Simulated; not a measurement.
# H3Pt36N slab: levels of theory, part 2 of 2

The task, for H3Pt36N slab: compare levels of theory; the runs are relaxing the atoms and single point.

DFT PBE, scalar-relativistic, plane waves, PAW, and further levels as typed in the inputs. Earlier steps stand in the parts before.

**3. Single point: LDA**

It takes the final geometry of step 2.

Input file input.yaml:

```yaml
crystal:
  lattice:
    - [8.3240610281, 0.0, 0.0]
    - [4.1620305141, 7.208848313, 0.0]
    - [0.0, 0.0, 23.7965673689]
  atoms:
    - { symbol: Pt, position: [0.0, 0.0, 0.3571943746] }
    - { symbol: Pt, position: [0.3333333333, 0.0, 0.3571943746] }
    - { symbol: Pt, position: [0.6666666667, 0.0, 0.3571943746] }
    - { symbol: Pt, position: [0.0, 0.3333333333, 0.3571943746] }
    - { symbol: Pt, position: [0.3333333333, 0.3333333333, 0.3571943746] }
    - { symbol: Pt, position: [0.6666666667, 0.3333333333, 0.3571943746] }
    - { symbol: Pt, position: [0.0, 0.6666666667, 0.3571943746] }
    - { symbol: Pt, position: [0.3333333333, 0.6666666667, 0.3571943746] }
    - { symbol: Pt, position: [0.6666666667, 0.6666666667, 0.3571943746] }
    - { symbol: Pt, position: [0.1111111111, 0.1111111111, 0.4523981249] }
    - { symbol: Pt, position: [0.4444444444, 0.1111111111, 0.4523981249] }
    - { symbol: Pt, position: [0.7777777778, 0.1111111111, 0.4523981249] }
    - { symbol: Pt, position: [0.1111111111, 0.4444444444, 0.4523981249] }
    - { symbol: Pt, position: [0.4444444444, 0.4444444444, 0.4523981249] }
    - { symbol: Pt, position: [0.7777777778, 0.4444444444, 0.4523981249] }
    - { symbol: Pt, position: [0.1111111111, 0.7777777778, 0.4523981249] }
    - { symbol: Pt, position: [0.4444444444, 0.7777777778, 0.4523981249] }
    - { symbol: Pt, position: [0.7777777778, 0.7777777778, 0.4523981249] }
    - { symbol: Pt, position: [-0.1111047215, 0.2221902563, 0.5491412254] }
    - { symbol: Pt, position: [0.2222222222, 0.2222222222, 0.5489356045] }
    - { symbol: Pt, position: [0.5555811318, 0.2221902563, 0.5491412254] }
    - { symbol: Pt, position: [-0.1111047215, 0.5555811318, 0.5491412254] }
    - { symbol: Pt, position: [0.2221902563, 0.5555811318, 0.5491412254] }
    - { symbol: Pt, position: [0.5555555556, 0.5555555556, 0.5486965999] }
    - { symbol: Pt, position: [-0.1111111111, 0.8888888889, 0.5491508145] }
    - { symbol: Pt, position: [0.2221902563, 0.8888952785, 0.5491412254] }
    - { symbol: Pt, position: [0.5555811318, 0.8888952785, 0.5491412254] }
    - { symbol: Pt, position: [-9.2724e-05, -9.2724e-05, 0.6471776204] }
    - { symbol: Pt, position: [0.3331519095, 0.0003628477, 0.6470274703] }
    - { symbol: Pt, position: [0.6668521148, -9.2724e-05, 0.6471776204] }
    - { symbol: Pt, position: [0.0003628477, 0.3331519095, 0.6470274703] }
    - { symbol: Pt, position: [0.3331519095, 0.3331519095, 0.6470274703] }
    - { symbol: Pt, position: [0.6665675038, 0.333531659, 0.6468303203] }
    - { symbol: Pt, position: [-9.2724e-05, 0.6668521148, 0.6471776204] }
    - { symbol: Pt, position: [0.333531659, 0.6665675038, 0.6468303203] }
    - { symbol: Pt, position: [0.6665675038, 0.6665675038, 0.6468303203] }
    - { symbol: "N", position: [0.5555555556, 0.5555555556, 0.768334101] }
    - { symbol: H, position: [0.4891890578, 0.6882885511, 0.7831064434] }
    - { symbol: H, position: [0.4891890578, 0.4891890578, 0.7831064434] }
    - { symbol: H, position: [0.6882885511, 0.4891890578, 0.7831064434] }
scf:
  occupations: { method: gaussian, width: 0.1 }
output:
  forces: true
hamiltonian:
  xc: lda
kpoints:
  mp_grid: { grid: [4, 4, 1] }
efield:
  axis: 3
  dipole_correction: true
```

On the command line:

```bash
> dft run input.yaml --threads 8 --pin off --max-ram 22528MiB --backend cpu --events-out ev --progress --plain --runs-dir out
```

Log, shortened:

```text
[...]
SCF converged after 12 iterations
Free energy (F): -441225.811134 eV
[...]
E sigma→0 (E₀):  -441225.674937 eV
Entropy (-TS):   -0.272393 eV (-6.810 meV/atom)
Fermi energy:    5.449328 eV
Dipole field:    D = 0.055273 V/Å  (p = 0.436182 e·Å, saw-weighted, corrected)
Work function:   Φ+ = 4.7772 eV   Φ− = 6.0925 eV
Levels:          The Fermi level and band energies are counted from a zero that moves with the ramp; work functions are not
[...]
--- Forces (eV/Å), atoms counted from 1 ---
  atom   1  Pt     0.00358047     0.00206719     0.26794733
  atom   2  Pt     0.00000000     0.00552438     0.25014994
  atom   3  Pt    -0.00358047     0.00206719     0.26794733
  atom   4  Pt     0.00478425    -0.00276219     0.25014994
  atom   5  Pt    -0.00478425    -0.00276219     0.25014994
  atom   6  Pt    -0.00000000    -0.00204668     0.25738474
  atom   7  Pt    -0.00000000    -0.00413438     0.26794733
  atom   8  Pt    -0.00177248     0.00102334     0.25738474
[...]
```

Wall time 12 s (8 threads of AMD EPYC 9R45 (Zen 5), shared host); peak memory 7.4 GiB.

**4. Single point: RPBE**

It takes the final geometry of step 2.

Changes to input.yaml since step 3:

```diff
@@ -51,3 +51,3 @@
 hamiltonian:
-  xc: lda
+  xc: rpbe
 kpoints:
```

On the command line:

```bash
> dft run input.yaml --threads 8 --pin off --max-ram 22528MiB --backend cpu --events-out ev --progress --plain --runs-dir out
```

Log, shortened:

```text
Warning: RAYON_NUM_THREADS=8 ignored (pool sized by the plan → 8); use --threads N
[...]
Pseudopotentials: kind: paw
Pseudopotential: Pt, paw, valence charge 18, recommended cutoff 420 eV (normal), Pt.paw
Pseudopotential: N, paw, valence charge 5, recommended cutoff 420 eV (normal), N.paw
Pseudopotential: H, paw, valence charge 1, recommended cutoff 420 eV (normal), H.paw
Functional definition: RPBE
[...]
Crystal: 40 atoms, lattice volume = 1427.958 Å³
Basis set: ecut = 420 eV, 27859 PW (Γ), exchange–correlation on 120×120×320 points (8 copies of the dense FFT grid, shifted against one another)
Bands: 393, of which v1, the nominal top of the filled ones, is band 328 counted from 1 (327 counted from 0)
Symmetry: 6 space group operations
Space group: P3m1 (ITA 156), of the structure as read, at distance tolerance 1.1e-4 Å
k-points: 4 of 16 (time reversal used)
[...]
SCF converged after 12 iterations
Free energy (F): -451750.134319 eV
[...]
E sigma→0 (E₀):  -451749.998008 eV
Entropy (-TS):   -0.272622 eV (-6.816 meV/atom)
Fermi energy:    5.906274 eV
Dipole field:    D = 0.048822 V/Å  (p = 0.385271 e·Å, saw-weighted, corrected)
Work function:   Φ+ = 4.3881 eV   Φ− = 5.5498 eV
Levels:          The Fermi level and band energies are counted from a zero that moves with the ramp; work functions are not
[...]
--- Forces (eV/Å), atoms counted from 1 ---
  atom   1  Pt     0.00365330     0.00210923    -0.60016787
  atom   2  Pt     0.00000000     0.00527183    -0.61595563
  atom   3  Pt    -0.00365330     0.00210923    -0.60016787
  atom   4  Pt     0.00456554    -0.00263591    -0.61595563
  atom   5  Pt    -0.00456554    -0.00263591    -0.61595563
  atom   6  Pt    -0.00000000    -0.00224720    -0.61036257
  atom   7  Pt    -0.00000000    -0.00421846    -0.60016787
  atom   8  Pt    -0.00194613     0.00112360    -0.61036257
[...]
```

Wall time 12 s (8 threads of AMD EPYC 9R45 (Zen 5), shared host); peak memory 7.5 GiB.

**5. Single point: PBE+D3(BJ)**

It takes the final geometry of step 2.

Changes to input.yaml since step 4:

```diff
@@ -51,3 +51,4 @@
 hamiltonian:
-  xc: rpbe
+  xc: pbe
+  dispersion: d3bj
 kpoints:
```

On the command line:

```bash
> dft run input.yaml --threads 8 --pin off --max-ram 22528MiB --backend cpu --events-out ev --progress --plain --runs-dir out
```

Log, shortened:

```text
[...]
SCF converged after 12 iterations
Free energy (F): -451271.817151 eV
[...]
E sigma→0 (E₀):  -451271.681678 eV
Entropy (-TS):   -0.270945 eV (-6.774 meV/atom)
Fermi energy:    5.791720 eV
Dipole field:    D = 0.050980 V/Å  (p = 0.402302 e·Å, saw-weighted, corrected)
Work function:   Φ+ = 4.4966 eV   Φ− = 5.7097 eV
Levels:          The Fermi level and band energies are counted from a zero that moves with the ramp; work functions are not
[...]
--- Forces (eV/Å), atoms counted from 1 ---
  atom   1  Pt     0.00365442     0.00210988    -0.22002313
  atom   2  Pt     0.00000000     0.00535229    -0.23647025
  atom   3  Pt    -0.00365442     0.00210988    -0.22002313
  atom   4  Pt     0.00463522    -0.00267614    -0.23647025
  atom   5  Pt    -0.00463522    -0.00267614    -0.23647025
  atom   6  Pt    -0.00000000    -0.00214907    -0.23033258
  atom   7  Pt    -0.00000000    -0.00421976    -0.22002313
  atom   8  Pt    -0.00186115     0.00107454    -0.23033258
[...]
```

It took 13 s on 8 threads of AMD EPYC 9R45 (Zen 5), shared host; peak memory 7.5 GiB.

**6. Single point: r2SCAN**

It takes the final geometry of step 2.

Changes to input.yaml since step 5:

```diff
@@ -51,4 +51,3 @@
 hamiltonian:
-  xc: pbe
-  dispersion: d3bj
+  xc: r2scan
 kpoints:
```

On the command line:

```bash
> dft run input.yaml --threads 8 --pin off --max-ram 22528MiB --backend cpu --events-out ev --progress --plain --runs-dir out
```

Log, shortened:

```text
Warning: RAYON_NUM_THREADS=8 ignored (pool sized by the plan → 8); use --threads N
[...]
[... 1 set-up line as earlier in the session ...]
Pseudopotential: Pt, paw, valence charge 18, recommended cutoff 500 eV (meta_gga), Pt.paw
Pseudopotential: N, paw, valence charge 5, recommended cutoff 500 eV (meta_gga), N.paw
Pseudopotential: H, paw, valence charge 1, recommended cutoff 500 eV (meta_gga), H.paw
Functional definition: r2SCAN
[...]
Crystal: 40 atoms, lattice volume = 1427.958 Å³
Basis set: ecut = 500 eV, 36171 PW (Γ), exchange–correlation on 256×256×720 points (64 copies of the dense FFT grid, shifted against one another)
Bands: 393, of which v1, the nominal top of the filled ones, is band 328 counted from 1 (327 counted from 0)
[... 2 set-up lines as earlier in the session ...]
k-points: 4 of 16 (time reversal used)
[...]
SCF converged after 11 iterations
Free energy (F): -451746.226526 eV
[...]
E sigma→0 (E₀):  -451746.097869 eV
Entropy (-TS):   -0.257313 eV (-6.433 meV/atom)
Fermi energy:    5.630654 eV
Dipole field:    D = 0.051228 V/Å  (p = 0.404257 e·Å, saw-weighted, corrected)
Work function:   Φ+ = 4.5694 eV   Φ− = 5.7884 eV
Levels:          The Fermi level and band energies are counted from a zero that moves with the ramp; work functions are not
[...]
--- Forces (eV/Å), atoms counted from 1 ---
  atom   1  Pt     0.00459178     0.00265106    -0.18470646
  atom   2  Pt     0.00000000     0.00620602    -0.20088518
  atom   3  Pt    -0.00459178     0.00265106    -0.18470646
  atom   4  Pt     0.00537457    -0.00310301    -0.20088518
  atom   5  Pt    -0.00537457    -0.00310301    -0.20088518
  atom   6  Pt    -0.00000000    -0.00314240    -0.19727617
  atom   7  Pt    -0.00000000    -0.00530213    -0.18470646
  atom   8  Pt    -0.00272140     0.00157120    -0.19727617
[...]
```

Wall time 24 s (8 threads of AMD EPYC 9R45 (Zen 5), shared host); peak memory 11 GiB.

**7. Single point: r2SCAN+rVV10**

It takes the final geometry of step 2.

Changes to input.yaml since step 6:

```diff
@@ -52,2 +52,3 @@
   xc: r2scan
+  dispersion: rvv10
 kpoints:
```

On the command line:

```bash
> dft run input.yaml --threads 8 --pin off --max-ram 22528MiB --backend cpu --events-out ev --progress --plain --runs-dir out
```

Log, shortened:

```text
Warning: RAYON_NUM_THREADS=8 ignored (pool sized by the plan → 8); use --threads N
[...]
[... 4 set-up lines as earlier in the session ...]
Functional definition: r2SCAN+rVV10
[...]
Crystal: 40 atoms, lattice volume = 1427.958 Å³
Basis set: ecut = 500 eV, 36171 PW (Γ), exchange–correlation on 288×288×800 points (64 copies of the dense FFT grid, shifted against one another)
Bands: 393, of which v1, the nominal top of the filled ones, is band 328 counted from 1 (327 counted from 0)
[... 2 set-up lines as earlier in the session ...]
k-points: 4 of 16 (time reversal used)
[...]
SCF converged after 12 iterations
Free energy (F): -451636.983360 eV
[...]
E sigma→0 (E₀):  -451636.855438 eV
Entropy (-TS):   -0.255844 eV (-6.396 meV/atom)
Fermi energy:    5.589654 eV
Dipole field:    D = 0.051896 V/Å  (p = 0.409529 e·Å, saw-weighted, corrected)
Work function:   Φ+ = 4.6266 eV   Φ− = 5.8615 eV
Levels:          The Fermi level and band energies are counted from a zero that moves with the ramp; work functions are not
[...]
--- Forces (eV/Å), atoms counted from 1 ---
  atom   1  Pt     0.00461988     0.00266729    -0.07975989
  atom   2  Pt     0.00000000     0.00639772    -0.09646939
  atom   3  Pt    -0.00461988     0.00266729    -0.07975989
  atom   4  Pt     0.00554059    -0.00319886    -0.09646939
  atom   5  Pt    -0.00554059    -0.00319886    -0.09646939
  atom   6  Pt    -0.00000000    -0.00303066    -0.09226607
  atom   7  Pt    -0.00000000    -0.00533458    -0.07975989
  atom   8  Pt    -0.00262463     0.00151533    -0.09226607
[...]
```

Wall time 34 s (8 threads of AMD EPYC 9R45 (Zen 5), shared host); peak memory 13 GiB.

**8. Summary of results**

This closing draws on all 2 parts.

```
step         level  energy (eV)  gap on the mesh (eV)  time
   2           PBE  -451250.817                  0.00  80 s
   3           LDA  -441225.675                   n/a  12 s
   4          RPBE  -451749.998                   n/a  12 s
   5    PBE+D3(BJ)  -451271.682                   n/a  13 s
   6        r2SCAN  -451746.098                   n/a  24 s
   7  r2SCAN+rVV10  -451636.855                   n/a  34 s
```

Totals of different systems or levels have different zeros; only balanced differences at one level mean anything.

**Reading.** The runs treat Pt without spin-orbit coupling.
